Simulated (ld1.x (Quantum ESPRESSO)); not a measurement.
# Bromine: generating and testing an RRKJ potential

Do these settings give a usable potential? It is generated, then checked for transferability, scattering, ghosts and hardness.

Program: ld1.x (Quantum ESPRESSO) 7.5. Reference atom: PBE, scalar-relativistic, spherical and spin-unpolarised. All values are calculated.

## 1. The atom and the settings

Typed settings, in words:

- element: bromine (Br, Z = 35)
- type: norm-conserving RRKJ (Kleinman–Bylander form)
- frozen core: [Ar]
- valence charge: 17
- reference configuration: 3d10 4s2 4p5
- partial waves: 4s (bound): rc 1.30 bohr; 3d (bound): rc 0.65 bohr; 4p (bound): rc 1.30 bohr
- local potential: the p channel
- core correction: Bessel-smoothed model core inside 0.60 bohr

The nodes and maxima of the atom's own shells, from an earlier all-electron run, set the scale for the radii.

All-electron outer shells of the reference configuration (PBE, scalar-relativistic, ld1.x):

| shell | level (eV) | outermost node (bohr) | outermost maximum (bohr) |
| --- | --- | --- | --- |
| 3s | -238.08 | 0.23 | 0.48 |
| 3p | -173.49 | 0.21 | 0.48 |
| 3d | -66.72 | – | 0.43 |
| 4s | -20.13 | 0.67 | 1.41 |
| 4p | -7.86 | 0.70 | 1.66 |

## 2. The generation run

Input file Br.in:

```
 &input
   title='Br', zed=35., rel=1, dft='PBE', iswitch=3,
   config='[Ar] 3d10 4s2 4p5',
   nld=3, rlderiv=1.40, eminld=-7.0, emaxld=5.0, deld=0.02
 /
 &inputp
   pseudotype=2, tm=.false., rho0=0.01, lloc=1,
   nlcc=.true., new_core_ps=.true., rcore=0.60,
   file_pseudopw='Br.UPF', file_wfcaegen='ae.wfc', file_wfcncgen='nc.wfc', file_beta='beta', file_chi='chi'
 /
3
4S  1  0   2.00   0.00  1.30  1.30  0.0
3D  3  2  10.00   0.00  0.65  0.65  0.0
4P  2  1   5.00   0.00  1.30  1.30  0.0
 &test
   configts(1)='3d10 4s2 4p5'
 /
```

On the command line:

```
$ ld1.x < Br.in > Br.out
```

Output in Br.out (without the banner and most projector matrices):

```text
     Program LD1 v.7.5
     --------------------------- All-electron run ----------------------------

     Br
     scalar relativistic calculation

     atomic number is 35.00
     dft =PBE   lsd =0 sic =0 latt =0  beta=0.20 tr2=1.0E-14
     Exchange-correlation= PBE
                           (   1   4   3   4   0   0   0)
     mesh =1213 r(mesh) =  98.95369 a.u. xmin = -7.00 dx = 0.01250
     1 Ry =  13.60569312 eV, c = 137.03599908

     n l     nl                  e(Ry)          e(Ha)          e(eV)
     1 0     1S 1( 2.00)      -978.8645      -489.4322    -13318.1300
     2 0     2S 1( 2.00)      -127.3806       -63.6903     -1733.1013
     2 1     2P 1( 6.00)      -112.3470       -56.1735     -1528.5587
     3 0     3S 1( 2.00)       -17.4982        -8.7491      -238.0753
     3 1     3P 1( 6.00)       -12.7514        -6.3757      -173.4923
     3 2     3D 1(10.00)        -4.9037        -2.4519       -66.7184
     4 0     4S 1( 2.00)        -1.4798        -0.7399       -20.1342
     4 1     4P 1( 5.00)        -0.5777        -0.2888        -7.8596

     final scf error:  9.2E-15 reached in  38 iterations

     Etot =   -5212.829535 Ry,   -2606.414768 Ha,  -70924.158959 eV

     Ekin =    5325.613312 Ry,    2662.806656 Ha,   72458.660419 eV
     Encl =  -12569.667307 Ry,   -6284.833654 Ha, -171019.036043 eV
     Eh   =    2215.406330 Ry,    1107.703165 Ha,   30142.138670 eV
     Exc  =    -184.181870 Ry,     -92.090935 Ha,   -2505.922004 eV

     normalization and overlap integrals

     s(1S/1S) =  1.000000  <r> =   0.0427  <r2> =    0.0025  r(max) =   0.0279
     s(2S/2S) =  1.000000  <r> =   0.1895  <r2> =    0.0424  r(max) =   0.1584
     s(2P/2P) =  1.000000  <r> =   0.1654  <r2> =    0.0335  r(max) =   0.1280
     s(3S/3S) =  1.000000  <r> =   0.5514  <r2> =    0.3498  r(max) =   0.4817
     s(3P/3P) =  1.000000  <r> =   0.5641  <r2> =    0.3728  r(max) =   0.4817
     s(3D/3D) =  1.000000  <r> =   0.5904  <r2> =    0.4326  r(max) =   0.4305
     s(4S/4S) =  1.000000  <r> =   1.6749  <r2> =    3.2214  r(max) =   1.4115
     s(4P/4P) =  1.000000  <r> =   2.1055  <r2> =    5.2358  r(max) =   1.6606

     ------------------------ End of All-electron run ------------------------

     --------------------- Generating NC pseudopotential ---------------------

      Generating local pot.: lloc=1, matching radius rcloc =   1.3000

      Computing core charge for nlcc:

       r > 0.60 : true rho core
      Core charge pseudized with two Bessel functions
      Integrated core pseudo-charge :  10.45

      Wfc   4S  rcut= 1.310  Estimated cut-off energy=       25.03 Ry
      Using 4 Bessel functions for this wfc, rho(0) = 0.010
      This function has    0 nodes for 0 < r <    1.310

      Wfc   3D  rcut= 0.650  Estimated cut-off energy=      551.33 Ry
      This function has    0 nodes for 0 < r <    0.650

     ------------------- End of pseudopotential generation -------------------

     [... the all-electron block is printed once more ...]


     Computing logarithmic derivative in   1.40273

       Warning: n=3, l=2 expected 0 nodes, found 1
       Setting wfc to zero for this iteration
       (This warning will only be printed once per wavefunction)

     Computing logarithmic derivative in   1.40273
     Computing the partial wave expansion
     R is outside the sphere for l=    0 j= 0.00
       no projector for channel:   1
     R is outside the sphere for l=    2 j= 0.00

     ---------------------- Testing the pseudopotential ----------------------

     Br
     scalar relativistic calculation

     atomic number is 35.00   valence charge is 17.00
     dft =PBE   lsd =0 sic =0 latt =0  beta=0.20 tr2=1.0E-14
     mesh =1213 r(mesh) =  98.95369 xmin = -7.00 dx = 0.01250

     n l     nl             e AE (Ry)        e PS (Ry)    De AE-PS (Ry)
     3 2     3D   1(10.00)       -4.90371       -4.90371        0.00000
     1 0     4S   1( 2.00)       -1.47984       -1.47985        0.00001
     2 1     4P   1( 5.00)       -0.57767       -0.57766       -0.00001

     eps = 2.1E-15  iter = 18

     Etot =   -5212.829535 Ry,   -2606.414768 Ha,  -70924.158959 eV
     Etotps =  -338.382247 Ry,    -169.191123 Ha,   -4603.925009 eV

     Ekin =     391.953200 Ry,     195.976600 Ha,    5332.794955 eV
     Encl =    -548.491399 Ry,    -274.245700 Ha,   -7462.605659 eV
     Ehrt =     257.952057 Ry,     128.976029 Ha,    3509.616531 eV
     Ecxc =     -74.561989 Ry,     -37.280994 Ha,   -1014.467535 eV
     (Ecc =     -30.806773 Ry,     -15.403387 Ha,    -419.147502 eV)
     Epseu=    -365.234116 Ry,    -182.617058 Ha,   -4969.263301 eV

     ---------------------- End of pseudopotential test ----------------------
```

It took 2.4 s on 1 thread, shared host. This counts the later configuration tests of the new file too.

All-electron and pseudo partial waves u(r) = r·R(r), from the program's wave files:

```csv
r (bohr),4p AE,4p PS,4s AE,4s PS
0.065,0.1750,0.0036,0.0654,0.0163
0.130,0.1777,0.0143,0.2664,0.0324
0.195,0.0168,0.0314,0.1133,0.0485
0.260,-0.1609,0.0540,-0.1409,0.0657
0.325,-0.2836,0.0807,-0.3353,0.0853
0.390,-0.3351,0.1101,-0.4222,0.1096
0.455,-0.3246,0.1412,-0.4099,0.1407
0.520,-0.2693,0.1728,-0.3257,0.1803
0.585,-0.1853,0.2048,-0.1979,0.2296
0.650,-0.0859,0.2372,-0.0493,0.2881
0.715,0.0192,0.2707,0.1038,0.3547
0.780,0.1236,0.3064,0.2505,0.4266
0.845,0.2229,0.3454,0.3843,0.5008
0.910,0.3143,0.3885,0.5016,0.5737
0.975,0.3967,0.4358,0.6011,0.6422
1.040,0.4693,0.4862,0.6828,0.7038
1.105,0.5322,0.5376,0.7477,0.7567
1.170,0.5858,0.5868,0.7971,0.8000
1.235,0.6304,0.6304,0.8325,0.8329
1.300,0.6668,0.6668,0.8555,0.8555
1.365,0.6955,0.6955,0.8677,0.8677
1.430,0.7174,0.7174,0.8707,0.8707
1.495,0.7329,0.7329,0.8657,0.8657
1.560,0.7429,0.7429,0.8542,0.8542
1.625,0.7479,0.7479,0.8372,0.8372
1.690,0.7486,0.7486,0.8159,0.8159
```

## 3. Transferability test

Input file Br.test.in:

```
 &input
   title='Br', zed=35., rel=1, dft='PBE', iswitch=2,
   config='[Ar] 3d10 4s2 4p5'
 /
 &test
   file_pseudo='Br.UPF', nconf=8,
   configts(1)='3d10 4s2 4p5',
   configts(2)='3d10 4s2 4p4',
   configts(3)='3d10 4s2 4p3',
   configts(4)='3d10 4s2 4p2',
   configts(5)='3d10 4s1 4p6',
   configts(6)='3d10 4s2 4p5.3',
   configts(7)='3d9 4s2 4p6',
   configts(8)='3d10 4s2 4p4.5'
 /
```

On the command line:

```
$ ld1.x < Br.test.in > Br.test.out
```

Br.test.out, the pseudopotential blocks, each with the warnings that came before it:

```text
     Warning: n=3, l=2 expected 0 nodes, found 1
     ---------------------- Testing the pseudopotential ----------------------

     Br
     scalar relativistic calculation

     atomic number is 35.00   valence charge is 17.00
     dft =PBE   lsd =0 sic =0 latt =0  beta=0.20 tr2=1.0E-14
     mesh =1213 r(mesh) =  98.95369 xmin = -7.00 dx = 0.01250

     n l     nl             e AE (Ry)        e PS (Ry)    De AE-PS (Ry)
     3 2     3D   1(10.00)       -4.90371       -4.90371        0.00000
     1 0     4S   1( 2.00)       -1.47984       -1.47985        0.00001
     2 1     4P   1( 5.00)       -0.57767       -0.57766       -0.00001

     eps = 6.4E-15  iter = 23

     Etot =   -5212.829535 Ry,   -2606.414768 Ha,  -70924.158959 eV
     Etotps =  -338.382248 Ry,    -169.191124 Ha,   -4603.925023 eV

     Ekin =     391.953199 Ry,     195.976599 Ha,    5332.794940 eV
     Encl =    -548.491400 Ry,    -274.245700 Ha,   -7462.605665 eV
     Ehrt =     257.952058 Ry,     128.976029 Ha,    3509.616536 eV
     Ecxc =     -74.561989 Ry,     -37.280994 Ha,   -1014.467535 eV
     (Ecc =     -30.806773 Ry,     -15.403387 Ha,    -419.147502 eV)
     Epseu=    -365.234116 Ry,    -182.617058 Ha,   -4969.263298 eV

     ---------------------- End of pseudopotential test ----------------------

     ---------------------- Testing the pseudopotential ----------------------

     Br
     [...]
     n l     nl             e AE (Ry)        e PS (Ry)    De AE-PS (Ry)
     3 2     3D   1(10.00)       -5.72681       -5.72090       -0.00590  !
     1 0     4S   1( 2.00)       -2.23398       -2.23330       -0.00068
     2 1     4P   1( 4.00)       -1.28406       -1.28360       -0.00046

     eps = 4.6E-15  iter = 21

     Etot =   -5211.906836 Ry,   -2605.953418 Ha,  -70911.604995 eV
     Etotps =  -337.459599 Ry,    -168.729800 Ha,   -4591.371749 eV
     dEtot_ae =       0.922699 Ry
     dEtot_ps =       0.922649 Ry,   Delta E=       0.000051 Ry

     [...]
     ---------------------- End of pseudopotential test ----------------------

     ---------------------- Testing the pseudopotential ----------------------

     Br
     [...]
     n l     nl             e AE (Ry)        e PS (Ry)    De AE-PS (Ry)
     3 2     3D   1(10.00)       -6.67274       -6.65829       -0.01446  !
     1 0     4S   1( 2.00)       -3.07502       -3.07336       -0.00167
     2 1     4P   1( 3.00)       -2.07453       -2.07347       -0.00105

     eps = 3.4E-15  iter = 19

     Etot =   -5210.233974 Ry,   -2605.116987 Ha,  -70888.844544 eV
     Etotps =  -335.787216 Ry,    -167.893608 Ha,   -4568.617819 eV
     dEtot_ae =       2.595562 Ry
     dEtot_ps =       2.595032 Ry,   Delta E=       0.000530 Ry

     [...]
     ---------------------- End of pseudopotential test ----------------------

     ---------------------- Testing the pseudopotential ----------------------

     Br
     [...]
     n l     nl             e AE (Ry)        e PS (Ry)    De AE-PS (Ry)
     3 2     3D   1(10.00)       -7.72172       -7.69731       -0.02442  !
     1 0     4S   1( 2.00)       -3.98388       -3.98134       -0.00255
     2 1     4P   1( 2.00)       -2.93163       -2.93036       -0.00127

     eps = 4.0E-15  iter = 15

     Etot =   -5207.736308 Ry,   -2603.868154 Ha,  -70854.862071 eV
     Etotps =  -333.290362 Ry,    -166.645181 Ha,   -4534.646384 eV
     dEtot_ae =       5.093227 Ry
     dEtot_ps =       5.091886 Ry,   Delta E=       0.001341 Ry

     [...]
     ---------------------- End of pseudopotential test ----------------------

     ---------------------- Testing the pseudopotential ----------------------

     Br
     [...]
     n l     nl             e AE (Ry)        e PS (Ry)    De AE-PS (Ry)
     3 2     3D   1(10.00)       -5.01740       -5.01240       -0.00501  !
     1 0     4S   1( 1.00)       -1.53798       -1.53760       -0.00037
     2 1     4P   1( 6.00)       -0.62168       -0.62143       -0.00025

     eps = 7.3E-15  iter = 23

     Etot =   -5211.920279 Ry,   -2605.960139 Ha,  -70911.787892 eV
     Etotps =  -337.472972 Ry,    -168.736486 Ha,   -4591.553693 eV
     dEtot_ae =       0.909257 Ry
     dEtot_ps =       0.909276 Ry,   Delta E=      -0.000019 Ry

     [...]
     ---------------------- End of pseudopotential test ----------------------

     ---------------------- Testing the pseudopotential ----------------------

     Br
     [...]
     n l     nl             e AE (Ry)        e PS (Ry)    De AE-PS (Ry)
     3 2     3D   1(10.00)       -4.68571       -4.68687        0.00116
     1 0     4S   1( 2.00)       -1.27532       -1.27545        0.00014
     2 1     4P   1( 5.30)       -0.38640       -0.38646        0.00006

     eps = 5.2E-15  iter = 25

     Etot =   -5212.973845 Ry,   -2606.486922 Ha,  -70926.122387 eV
     Etotps =  -338.526591 Ry,    -169.263295 Ha,   -4605.888911 eV
     dEtot_ae =      -0.144309 Ry
     dEtot_ps =      -0.144343 Ry,   Delta E=       0.000034 Ry

     [...]
     ---------------------- End of pseudopotential test ----------------------

     ---------------------- Testing the pseudopotential ----------------------

     Br
     [...]
     n l     nl             e AE (Ry)        e PS (Ry)    De AE-PS (Ry)
     3 2     3D   1( 9.00)       -5.81012       -6.01620        0.20608  !
     1 0     4S   1( 2.00)       -1.64405       -1.63098       -0.01307  !
     2 1     4P   1( 6.00)       -0.67360       -0.66868       -0.00492

     eps = 4.8E-15  iter = 25

     Etot =   -5208.102769 Ry,   -2604.051384 Ha,  -70859.848024 eV
     Etotps =  -333.547655 Ry,    -166.773827 Ha,   -4538.147032 eV
     dEtot_ae =       4.726767 Ry
     dEtot_ps =       4.834593 Ry,   Delta E=      -0.107827 Ry

     [...]
     ---------------------- End of pseudopotential test ----------------------

     ---------------------- Testing the pseudopotential ----------------------

     Br
     [...]
     n l     nl             e AE (Ry)        e PS (Ry)    De AE-PS (Ry)
     3 2     3D   1(10.00)       -5.29816       -5.29559       -0.00257
     1 0     4S   1( 2.00)       -1.84438       -1.84410       -0.00028
     2 1     4P   1( 4.50)       -0.91887       -0.91867       -0.00020

     eps = 2.7E-15  iter = 21

     Etot =   -5212.456550 Ry,   -2606.228275 Ha,  -70919.084238 eV
     Etotps =  -338.009246 Ry,    -169.004623 Ha,   -4598.850071 eV
     dEtot_ae =       0.372985 Ry
     dEtot_ps =       0.373002 Ry,   Delta E=      -0.000017 Ry

     [...]
     ---------------------- End of pseudopotential test ----------------------
```

The tests as a table, with energies relative to 3d10 4s2 4p5.

```tsv
valence configuration	charge	ΔE all-electron (eV)	error AE − PS (meV)
3d10 4s2 4p4	+1	12.554	+0.7
3d10 4s2 4p3	+2	35.314	+7.2
3d10 4s2 4p2	+3	69.297	+18
3d10 4s1 4p6	0	12.371	-0.3
3d10 4s2 4p5.3	-0.3	-1.963	+0.5
3d9 4s2 4p6	0	64.311	-1467
3d10 4s2 4p4.5	+0.5	5.075	-0.2
```

## 4. Does it scatter like the atom?

Taken from the files of the generation run. The phase is arctan(r·u′/u) with u = r·R, unwrapped, with energies in Ry. A pole is an energy at which the radial function vanishes at the test radius. The pseudo phase is shifted by a multiple of π to meet the all-electron one at the reference energy. Levels narrower than the energy grid can be missing from the poles. The last column is the largest difference on the grid between −1 and +1 Ry.

| channel | radius (bohr) | reference (Ry) | poles AE | poles PS | window around the reference with phases within 0.05 rad (Ry) | largest difference near zero (rad) |
| --- | --- | --- | --- | --- | --- | --- |
| s | 1.40 | -1.48 | none | none | the whole range | 0.000 |
| p | 1.40 | -0.58 | none | none | below 1.8 | 0.022 |
| d | 1.40 | -4.90 | -4.57 | -4.55 | -5.1 to -2.0 | 0.158 |

Phases (rad) along the scan:

```csv
E (Ry),d AE,d PS,p AE,p PS
-7.00,1.241,1.262,1.274,1.259
-6.48,1.199,1.224,1.259,1.244
-5.96,1.113,1.146,1.241,1.228
-5.44,0.787,0.846,1.221,1.209
-4.92,-1.212,-1.212,1.198,1.187
-4.40,-1.635,-1.622,1.172,1.161
-3.88,-1.736,-1.714,1.139,1.129
-3.36,-1.787,-1.758,1.101,1.092
-2.84,-1.824,-1.787,1.053,1.045
-2.32,-1.855,-1.810,0.992,0.986
-1.80,-1.884,-1.830,0.912,0.908
-1.28,-1.915,-1.849,0.805,0.804
-0.76,-1.949,-1.868,0.659,0.659
-0.24,-1.988,-1.888,0.455,0.454
0.28,-2.033,-1.909,0.180,0.172
0.80,-2.090,-1.931,-0.149,-0.172
1.32,-2.161,-1.957,-0.474,-0.513
1.84,-2.256,-1.985,-0.739,-0.790
2.36,-2.384,-2.018,-0.934,-0.991
2.88,-2.563,-2.056,-1.075,-1.134
3.40,-2.812,-2.101,-1.177,-1.238
3.92,-3.132,-2.155,-1.254,-1.317
4.44,-3.478,-2.222,-1.314,-1.379
4.96,-3.779,-2.305,-1.361,-1.429
```

## 5. Cutoff and ghost test in a Bessel basis

A separate test, outside the generator: the pseudo-atom's Hamiltonian at the reference potential is diagonalised in spherical Bessel functions j_l(qr) that vanish at 20 bohr, with q² up to the cutoff.

All-electron valence levels (Ry): 4s -1.4798, 3d -4.9037, 4p -0.5777. The lowest levels of each channel (Ry) by cutoff; the last column sums, over occupied levels, occupation times the distance from the level at 400 Ry. A positive value at high cutoff is not a bound level.

```csv
cutoff (Ry),s #1,s #2,d #1,p #1,f #1,Σ f·Δε (mRy)
8,-15.7052,-1.0156,0.0704,-0.5565,0.1178,50767.6
25,-69.2002,-1.4706,0.0703,-0.5647,0.1178,49815.1
50,-80.4932,-1.4766,0.0702,-0.5733,0.1178,49759.0
100,-95.8851,-1.4798,0.0644,-0.5773,0.1178,49675.1
180,-96.7217,-1.4799,-3.1805,-0.5776,0.1178,17224.6
400,-96.8908,-1.4799,-4.9029,-0.5776,0.1178,0.0
```

The sum stays within 10 mRy only somewhere over 300 Ry and within 1 mRy only somewhere over 300 Ry. The sum leaves out empty levels, which can need more. Ghost test: ghost state, bound below the all-electron valence or empty levels of the same l: s at -1318.3 eV.

## 6. Summary of results

| quantity | value |
| --- | --- |
| cutoffs for 10 and 1 mRy, occupied levels | over 300 Ry and over 300 Ry |
| bound ghosts | s at -1318.27 eV |
| largest test error (AE − PS) | -1467 meV, for 3d9 4s2 4p6 |
| largest phase difference near zero energy, channels read | 0.158 rad |

What this shows: It has a bound ghost (s), a state that the atom doesn't have, and that rules the file out. By total energies transferability is poor: the largest error is 1467 meV on 64.3 eV, for 3d9 4s2 4p6. That test lies far up in energy; among those under 40 eV, nearer to bonding, the largest error is 7.2 meV. The potential is very hard: the looser tolerance needs over 300 Ry. The slowest occupied level is 3d: taken alone it needs over 300 Ry to come within 1 mRy, against 70 Ry for 4s. Of the channels read, d scatters worst near zero energy, by up to 0.16 rad.
